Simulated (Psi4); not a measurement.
# ICl (iodine monochloride): revTPSSh-D3(BJ)/def2-TZVPP (density fitting, core potential)

Aim: the electrostatic solvation energy at fixed shape (C-PCM, dimethylsulfoxide) of ICl (iodine monochloride) at revTPSSh-D3(BJ)/def2-TZVPP (density fitting, core potential), from 2 runs. 

The results are computed with Psi4 1.11.

4 further runs of the same task are left out: 4 set aside as unsound or not needed.

## 1. The molecule

ICl has 2 atoms, charge 0, and is taken as a singlet. SMILES: `ClI`. The coordinates come from a GFN2-xTB relaxation.

Bond lengths: Cl1–I2 2.307 Å.

## 2. The charge distribution at revTPSSh-D3(BJ)/def2-TZVPP (density fitting, core potential)

Contents of calc.py:

```python
import psi4

psi4.set_memory('1600 MB')
psi4.set_num_threads(1)
psi4.core.set_output_file('run.log', False)

geom = psi4.geometry("""
0 1
Cl     0.000000     0.000000     0.000000
I      0.000000     0.000000     2.306520
symmetry c1
no_reorient
no_com
""")

psi4.set_options({
    'scf_type': 'disk_df',
})

energy_value, wavefunction = psi4.energy("revtpssh-d3bj/def2-TZVPP", molecule=geom, return_wfn=True)
psi4.oeprop(wavefunction, "LOWDIN_CHARGES", "MAYER_INDICES", title="REVTPSSH-D3BJ")
print('E =', round(energy_value, 9))
```

The run is started by

```
python calc.py
```

run.log:

```text
=> Loading Basis Set <=

    Name: DEF2-TZVPP
    Role: ORBITAL
    Keyword: BASIS

    !!!  WARNING: ECP capability is in beta. Please check occupations closely.  !!!

   => REVTPSSH-D3(BJ): Empirical Dispersion <=

        s6 =       1.000000
        s8 =       1.407600
        a1 =       0.266000
        a2 =       5.376100

         ---------------------------------------------------------
                                   SCF
                              RKS Reference
                        1 Threads,   1525 MiB Core
         ---------------------------------------------------------

  ==> Geometry <==

    Molecular point group: c1
    Full point group: C_inf_v

    Geometry (in Angstrom), charge = 0, multiplicity = 1:

       Center              X                  Y                   Z               Mass
    ------------   -----------------  -----------------  -----------------  -----------------
         CL           0.000000000000     0.000000000000     0.000000000000    34.968852682000
         I            0.000000000000     0.000000000000     2.306520000000   126.904471900000

  Running in c1 symmetry.

  Rotational constants: A = ************  B =      0.02497  C =      0.02497 [cm^-1]
  Rotational constants: A = ************  B =    748.55863  C =    748.55863 [MHz]
  Nuclear repulsion =   97.506336183839736

  Charge       = 0
  Multiplicity = 1
  Electrons    = 42
  Nalpha       = 21
  Nbeta        = 21

  ==> Algorithm <==

  SCF Algorithm Type is DISK_DF.
  DIIS enabled.
  MOM disabled.
  Fractional occupation disabled.
  Guess Type is SAD.
  Energy threshold   = 1.00e-06
  Density threshold  = 1.00e-06
  Integral threshold = 1.00e-12

  ==> Primary Basis <==

  Basis Set: DEF2-TZVPP
    Blend: DEF2-TZVPP
    Number of shells: 30
    Number of basis functions: 92
    Number of Cartesian functions: 107
    Spherical Harmonics?: true
    Max angular momentum: 3

  Core potential: DEF2-TZVPP
    Number of shells: 4
    Number of ECP primitives: 29
    Number of ECP core electrons: 28
    Max angular momentum: 3

  ==> DFT Potential <==

   => LibXC <=

    Version 7.1.2

   => Composite Functional: REVTPSSH-D3BJ2B <=

    revTPSSh-d3bj2b Hyb-GGA Exchange-Correlation Functional

    Deriv               =              1
    GGA                 =           TRUE
    Meta                =           TRUE

    Exchange Hybrid     =           TRUE
    MP2 Hybrid          =          FALSE

   => Exchange Functionals <=

    0.9000   revised Tao, Perdew, Staroverov & Scuseria

   => Exact (HF) Exchange <=

    0.1000               HF

   => Correlation Functionals <=

    1.0000   revised TPSS correlation

   => LibXC Density Thresholds  <==

    XC_HYB_MGGA_XC_REVTPSSH:  1.00E-15

   => Molecular Quadrature <=

    Radial Scheme          =       TREUTLER
    Pruning Scheme         =           NONE
    Nuclear Scheme         =       TREUTLER

    Blocking Scheme        =         OCTREE
    BS radius alpha        =              1
    Pruning alpha          =              1
    Radial Points          =             75
    Spherical Points       =            302
    Total Points           =          41559
    Total Blocks           =            385
    Max Points             =            256
    Max Functions          =             87
    Weights Tolerance      =       1.00E-15

   => Loading Basis Set <=

    Name: (DEF2-TZVPP AUX)
    Role: JKFIT
    Keyword: DF_BASIS_SCF

  ==> Integral Setup <==

  ==> DiskDFJK: Density-Fitted J/K Matrices <==

    J tasked:                  Yes
    K tasked:                  Yes
    wK tasked:                  No
    Integrals threads:           1
    Memory [MiB]:              925
    Algorithm:                Core
    Integral Cache:           NONE
    Schwarz Cutoff:          1E-12
    Fitting Condition:       1E-10

   => Auxiliary Basis Set <=

  Basis Set: (DEF2-TZVPP AUX)
    Blend: DEF2-UNIVERSAL-JKFIT
    Number of shells: 84
    Number of basis functions: 346
    Number of Cartesian functions: 464
    Spherical Harmonics?: true
    Max angular momentum: 5

  Cached 100.0% of DFT collocation blocks in 0.213 [GiB].

  Minimum eigenvalue in the overlap matrix is 5.4709675900E-03.
  Reciprocal condition number of the overlap matrix is 1.4359303705E-03.
    Using symmetric orthogonalization.

  ==> Pre-Iterations <==

  SCF Guess: Superposition of Atomic Densities via on-the-fly atomic UHF (no occupation information).

   -------------------------
    Irrep   Nso     Nmo
   -------------------------
     A         92      92
   -------------------------
    Total      92      92
   -------------------------

  ==> Iterations <==

                           Total Energy        Delta E     RMS |[F,P]|

   @DF-RKS iter SAD:  -755.28058105396963   -7.55281e+02   0.00000e+00
   @DF-RKS iter   1:  -757.30731052069723   -2.02673e+00   8.58130e-03 DIIS/ADIIS
   @DF-RKS iter   2:  -757.20617030624965    1.01140e-01   9.77996e-03 DIIS/ADIIS
   @DF-RKS iter   3:  -757.52892365070238   -3.22753e-01   1.94635e-03 DIIS/ADIIS
   @DF-RKS iter   4:  -757.54148360803470   -1.25600e-02   7.93597e-04 DIIS/ADIIS
   @DF-RKS iter   5:  -757.54418746168369   -2.70385e-03   2.61261e-04 DIIS/ADIIS
   @DF-RKS iter   6:  -757.54435344750391   -1.65986e-04   2.81115e-05 DIIS
   @DF-RKS iter   7:  -757.54435835405616   -4.90655e-06   6.21297e-06 DIIS
   @DF-RKS iter   8:  -757.54435854901340   -1.94957e-07   1.43296e-06 DIIS
   @DF-RKS iter   9:  -757.54435855585632   -6.84292e-09   9.96512e-08 DIIS
  Energy and wave function converged.

  ==> Post-Iterations <==

   Electrons on quadrature grid:
      Ntotal   =   41.9999973426 ; deviation = -2.657e-06

    Orbital Energies [Eh]
    ---------------------

    Doubly Occupied:

       1A   -101.444998     2A     -9.416377     3A     -7.147177
       4A     -7.135108     5A     -7.135108     6A     -6.796424
       7A     -4.840661     8A     -4.820601     9A     -4.820601
      10A     -1.914372    11A     -1.908367    12A     -1.908367
      13A     -1.891679    14A     -1.891678    15A     -0.836621
      16A     -0.676218    17A     -0.412222    18A     -0.354859
      19A     -0.354859    20A     -0.264359    21A     -0.264359

    Virtual:

      22A     -0.140648    23A      0.132070    24A      0.154082
      25A      0.154082    26A      0.186132    27A      0.186133
      28A      0.187413    29A      0.187413    30A      0.200084
      31A      0.304335    32A      0.352227    33A      0.352227
      34A      0.398109    35A      0.403266    36A      0.403274
      37A      0.488950    38A      0.488950    39A      0.494767
      40A      0.817566    41A      0.817569    42A      0.830925
      43A      0.835059    44A      0.835059    45A      0.875872
      46A      0.875872    47A      0.995730    48A      1.126306
      49A      1.126306    50A      1.314185    51A      1.325437
      52A      1.325462    53A      1.350893    54A      1.350893
      55A      1.351790    56A      1.724807    57A      1.725025
      58A      1.796542    59A      1.796542    60A      1.857117
      61A      2.074592    62A      2.074632    63A      2.093937
      64A      2.093937    65A      2.150270    66A      2.150270
      67A      2.215810    68A      2.233543    69A      2.233543
      70A      2.520741    71A      2.994104    72A      2.994112
      73A      2.997958    74A      2.997958    75A      3.110772
      76A      3.110772    77A      3.399132    78A      4.033295
      79A      8.016365    80A      8.016539    81A      8.069328
      82A      8.069328    83A      8.153604    84A     10.705384
      85A     10.705384    86A     10.893553    87A     24.632728
      88A     34.347914    89A     34.347914    90A     34.431139
      91A     42.404930    92A    118.090440

    Final Occupation by Irrep:
              A
    DOCC [    21 ]
    NA   [    21 ]
    NB   [    21 ]

  @DF-RKS Final Energy:  -757.54435855585632

   => Energetics <=

    Nuclear Repulsion Energy =             97.5063361838397356
    One-Electron Energy =               -1347.1155633230641797
    Two-Electron Energy =                 537.2750369817185856
    DFT Exchange-Correlation Energy =     -45.2075878981878674
    Empirical Dispersion Energy =          -0.0025805001625829
    VV10 Nonlocal Energy =                  0.0000000000000000
    Total Energy =                       -757.5443585558563200

Computation Completed

Properties will be evaluated at   0.000000,   0.000000,   0.000000 [a0]

Properties computed using the SCF density matrix

 Multipole Moments:

 ------------------------------------------------------------------------------------
     Multipole            Electronic (a.u.)      Nuclear  (a.u.)        Total (a.u.)
 ------------------------------------------------------------------------------------

 L = 1.  Multiply by 2.5417464519 to convert [e a0] to [Debye]
 Dipole X            :         -0.0000002            0.0000000           -0.0000002
 Dipole Y            :         -0.0000000            0.0000000           -0.0000000
 Dipole Z            :       -108.5554759          108.9672776            0.4118016
 Magnitude           :                                                    0.4118016

 ------------------------------------------------------------------------------------

	total time  =          5 seconds =       0.08 minutes

Properties will be evaluated at   0.000000,   0.000000,   0.000000 [a0]

Properties computed using the REVTPSSH-D3BJ density matrix

  Lowdin Charges: (a.u.)
   Center  Symbol    Alpha    Beta     Spin     Total
       1    CL     8.52720  8.52720  0.00000 -0.05440
       2     I    12.47280 12.47280  0.00000  0.05440

  Total alpha = 21.00000, Total beta = 21.00000, Total charge =  0.00000

  Mayer Bond Indices:

  Irrep: 1 Size: 2 x 2

                 1                   2

    1     0.00000000000000     1.08669464025005
    2     1.08669464025005     0.00000000000000

  Atomic Valences:

 #  #
 Irrep: 1
      1:    1.086694640250050
      2:    1.086694640250050
```

Standard output:

```text
E = -757.544358556
```

Wall time 6 s (1 thread of Intel Xeon 6975P-C (Granite Rapids), shared host); peak memory 0.46 GiB.

Atomic charges (e):

| atom | Löwdin |
| --- | --- |
| Cl1 | -0.054 |
| I2 | +0.054 |

(Continued in part 2 of 2.)
